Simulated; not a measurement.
# A bilayer with SiC on BP: a line through a two-coordinate scan, part 2 of 2

One line of a two-coordinate grid on a bilayer with SiC on BP (4 atoms in the cell): slide of the upper layer along the long diagonal of the hexagonal surface cell, from C3 above B1 is varied, at distance between the facing planes of atoms = 4.05 Å.

DFT PBE+D3(BJ), scalar-relativistic, plane waves, PAW.

### Step 7. Grid point (2.42 Å, 4.05 Å)

File input.yaml:

```yaml
crystal:
  lattice:
    - [3.1485984019, 0.0, 0.0]
    - [-1.574299201, 2.7267662024, 0.0]
    - [0.0, 0.0, 17.5]
  atoms:
    - { symbol: B, position: [0.3333333333, 0.6666666667, 0.2571428571] }
    - { symbol: P, position: [0.6666666667, 0.3333333333, 0.2571428571] }
    - { symbol: C, position: [0.7777777778, 0.2222222222, 0.4885714286] }
    - { symbol: Si, position: [1.1111111111, -0.1111111111, 0.4885714286] }
basis:
  ecutwfc: 420
kpoints:
  mp_grid: { grid: [9, 9, 1] }
hamiltonian:
  xc: pbe
  dispersion: d3bj
scf:
  occupations: { method: gaussian, width: 0.05 }
output:
  forces: true
  eigenvalues: true
efield:
  axis: 3
  dipole_correction: true
  ramp_width: 0.04
```

Command:

```
dft run input.yaml --threads 1 --pin off --max-ram 3072MiB --backend cpu --events-out ev --progress --plain --runs-dir out
```

Standard output, shortened:

```text
Warning: RAYON_NUM_THREADS=1 ignored (pool sized by the plan → 1); use --threads N
[...]
Pseudopotentials: kind: paw
Pseudopotential: B, paw, valence charge 3, recommended cutoff 420 eV (normal), B.paw
Pseudopotential: P, paw, valence charge 5, recommended cutoff 420 eV (normal), P.paw
Pseudopotential: C, paw, valence charge 4, recommended cutoff 420 eV (normal), C.paw
Pseudopotential: Si, paw, valence charge 4, recommended cutoff 420 eV (normal), Si.paw
Functional definition: PBE
[...]
Crystal: 4 atoms, lattice volume = 150.246 Å³
Basis set: ecut = 420 eV, 2903 PW (Γ), exchange–correlation on 48×48×240 points (8 copies of the dense FFT grid, shifted against one another)
Bands: 12, of which v1, the nominal top of the filled ones, is band 8 counted from 1 (7 counted from 0)
Symmetry: 2 space group operations
Space group: Cm (ITA 8), of the structure as read, at distance tolerance 5.3e-5 Å
[...]
SCF converged after 8 iterations
Free energy (F): -1798.398668 eV
[...]
E sigma→0 (E₀):  -1798.398668 eV
Fermi energy:    -0.324311 eV
Dipole field:    D = 0.001832 V/Å  (p = 0.001521 e·Å, saw-weighted, corrected)
Work function:   Φ+ = 4.5186 eV   Φ− = 4.5507 eV
Levels:          The Fermi level and band energies are counted from a zero that moves with the ramp; work functions are not
[...]
--- Forces (eV/Å), atoms counted from 1 ---
  atom   1  B      0.00716281    -0.00413545     0.01279401
  atom   2  P     -0.02116330     0.01221864     0.05116116
  atom   3  C      0.01714687    -0.00989975     0.00107501
  atom   4  Si    -0.00314961     0.00181843    -0.06499892
[...]
--- Band table (eV; the first three rows and the last of 25) ---
  k-point 0: bands = ["-14.8297", "-14.3588", "-5.3861", "-4.3314", "-2.4449", "-2.4432", "-2.2712", "-2.2709", "2.1086", "3.4013", "4.0013", "4.0045"]
[...]
```

Run time: 7 s. Hardware: 1 thread of Arm Neoverse V1, shared host; peak memory 0.35 GiB.

That is −252 mJ/m² from the zero.

### Step 8. Point (3.03 Å, 4.05 Å)

Changes to input.yaml since step 7:

```diff
@@ -8,4 +8,4 @@
     - { symbol: P, position: [0.6666666667, 0.3333333333, 0.2571428571] }
-    - { symbol: C, position: [0.7777777778, 0.2222222222, 0.4885714286] }
-    - { symbol: Si, position: [1.1111111111, -0.1111111111, 0.4885714286] }
+    - { symbol: C, position: [0.8888888889, 0.1111111111, 0.4885714286] }
+    - { symbol: Si, position: [1.2222222222, -0.2222222222, 0.4885714286] }
 basis:
```

Command:

```
dft run input.yaml --threads 1 --pin off --max-ram 3072MiB --backend cpu --events-out ev --progress --plain --runs-dir out
```

Standard output, shortened:

```text
[...]
SCF converged after 8 iterations
Free energy (F): -1798.409829 eV
[...]
E sigma→0 (E₀):  -1798.409829 eV
Fermi energy:    -0.402877 eV
Dipole field:    D = -0.000736 V/Å  (p = -0.000611 e·Å, saw-weighted, corrected)
Work function:   Φ+ = 4.6143 eV   Φ− = 4.6014 eV
Levels:          The Fermi level and band energies are counted from a zero that moves with the ramp; work functions are not
[...]
--- Forces (eV/Å), atoms counted from 1 ---
  atom   1  B      0.00185105    -0.00106870     0.02430532
  atom   2  P     -0.01642482     0.00948288     0.07000452
  atom   3  C      0.01941809    -0.01121104    -0.00382324
  atom   4  Si    -0.00484848     0.00279927    -0.09046069
[...]
--- Band table (eV; the first three rows and the last of 25) ---
  k-point 0: bands = ["-14.8486", "-14.3365", "-5.3979", "-4.3158", "-2.4662", "-2.4645", "-2.2488", "-2.2487", "2.1171", "3.3864", "3.9841", "3.9871"]
[...]
```

Wall time 6.8 s (1 thread of Arm Neoverse V1, shared host); peak memory 0.35 GiB.

On the map this point reads −273 mJ/m².

### Step 9. The run at (3.64 Å, 4.05 Å)

Changes to input.yaml since step 8:

```diff
@@ -8,4 +8,4 @@
     - { symbol: P, position: [0.6666666667, 0.3333333333, 0.2571428571] }
-    - { symbol: C, position: [0.8888888889, 0.1111111111, 0.4885714286] }
-    - { symbol: Si, position: [1.2222222222, -0.2222222222, 0.4885714286] }
+    - { symbol: C, position: [1.0, 0.0, 0.4885714286] }
+    - { symbol: Si, position: [1.3333333333, -0.3333333333, 0.4885714286] }
 basis:
```

Command:

```
dft run input.yaml --threads 1 --pin off --max-ram 3072MiB --backend cpu --events-out ev --progress --plain --runs-dir out
```

Standard output, shortened:

```text
[...]
SCF converged after 8 iterations
Free energy (F): -1798.415325 eV
[...]
E sigma→0 (E₀):  -1798.415325 eV
Fermi energy:    -0.471445 eV
Dipole field:    D = -0.001634 V/Å  (p = -0.001357 e·Å, saw-weighted, corrected)
Work function:   Φ+ = 4.6882 eV   Φ− = 4.6596 eV
Levels:          The Fermi level and band energies are counted from a zero that moves with the ramp; work functions are not
[...]
--- Forces (eV/Å), atoms counted from 1 ---
  atom   1  B      0.00000000    -0.00000000     0.02968610
  atom   2  P      0.00000000    -0.00000000     0.07915980
  atom   3  C      0.00000000    -0.00000000    -0.00674966
  atom   4  Si    -0.00000000     0.00000000    -0.10208204
[...]
--- Band table (eV; the first three rows and the last of 12) ---
  k-point 0: bands = ["-14.8548", "-14.3287", "-5.4014", "-4.3103", "-2.4724", "-2.4724", "-2.2412", "-2.2412", "2.1206", "3.3809", "3.9811", "3.9811"]
[...]
```

Run time: 3.6 s. Hardware: 1 thread of Arm Neoverse V1, shared host; peak memory 0.33 GiB.

That is −284 mJ/m² from the zero.

### Step 10. The run at (4.85 Å, 4.05 Å)

Changes to input.yaml since step 9:

```diff
@@ -8,4 +8,4 @@
     - { symbol: P, position: [0.6666666667, 0.3333333333, 0.2571428571] }
-    - { symbol: C, position: [1.0, 0.0, 0.4885714286] }
-    - { symbol: Si, position: [1.3333333333, -0.3333333333, 0.4885714286] }
+    - { symbol: C, position: [1.2222222222, -0.2222222222, 0.4885714286] }
+    - { symbol: Si, position: [1.5555555556, -0.5555555556, 0.4885714286] }
 basis:
```

Command:

```
dft run input.yaml --threads 1 --pin off --max-ram 3072MiB --backend cpu --events-out ev --progress --plain --runs-dir out
```

Standard output, shortened:

```text
[...]
SCF converged after 9 iterations
Free energy (F): -1798.403296 eV
[...]
E sigma→0 (E₀):  -1798.403296 eV
Fermi energy:    -0.405390 eV
Dipole field:    D = -0.002198 V/Å  (p = -0.001825 e·Å, saw-weighted, corrected)
Work function:   Φ+ = 4.6321 eV   Φ− = 4.5936 eV
Levels:          The Fermi level and band energies are counted from a zero that moves with the ramp; work functions are not
[...]
--- Forces (eV/Å), atoms counted from 1 ---
  atom   1  B      0.01152807    -0.00665574     0.01800797
  atom   2  P     -0.00364410     0.00210392     0.05867806
  atom   3  C     -0.01425418     0.00822965     0.00189266
  atom   4  Si     0.00637001    -0.00367772    -0.07851202
[...]
--- Band table (eV; the first three rows and the last of 25) ---
  k-point 0: bands = ["-14.8615", "-14.3246", "-5.4094", "-4.3063", "-2.4800", "-2.4791", "-2.2363", "-2.2353", "2.1175", "3.3834", "3.9719", "3.9738"]
[...]
```

Run time: 7.5 s. Hardware: 1 thread of Arm Neoverse V1, shared host; peak memory 0.35 GiB.

On the map this point reads −261 mJ/m².

### Step 11. What came out

The summary covers parts 1 to 2.

```
slide of the upper layer along the long diagonal of the hexagonal surface cell, from C3 above B1 (Å)  step  energy (mJ/m²)  slope (mJ/m² per Å)  band gap on the k-mesh (eV)  dipole moment (e·Å)  binding energy against the separate layers (meV/Å²)
                                                                                                0.00     3            −257                  0.0                         0.92               −0.003                                               −16.01
                                                                                                0.61     4            −256                  4.9                         0.81               −0.002                                               −15.99
                                                                                                1.21     5            −249                 15.9                         0.66                0.001                                               −15.56
                                                                                                1.82     6            −243                  0.0                         0.60                0.003                                               −15.16
                                                                                                2.42     7            −252                −30.2                         0.63                0.002                                               −15.76
                                                                                                3.03     8            −273                −31.4                         0.68               −0.001                                               −17.06
                                                                                                3.64     9            −284                  0.0                         0.76               −0.001                                               −17.70
                                                                                                4.24     –            −275                 23.9                         0.74               −0.001                                               −17.16
                                                                                                4.85    10            −261                 17.0                         0.83               −0.002                                               −16.30
```

Energies count from the two layers apart. Rows without a step come from runs not printed here or follow by symmetry. Slopes come from the forces (and the stress, where the cell changes), not from differences of energies.

What this shows: The lowest point of the line is at 3.64 Å, −284 mJ/m² from the zero. Energies and slopes round the minimum, fitted together, put the minimum at 3.636 Å, with a curvature of about 57 mJ/m² per Å². The highest point computed, at 1.82 Å, lies 41 mJ/m² above the lowest. This is one cut through a surface in two coordinates; the map's lowest point lies off it.

The gaps are Kohn-Sham values of a semilocal functional, not quasiparticle or optical gaps. Such gaps usually fall short of the measured ones.
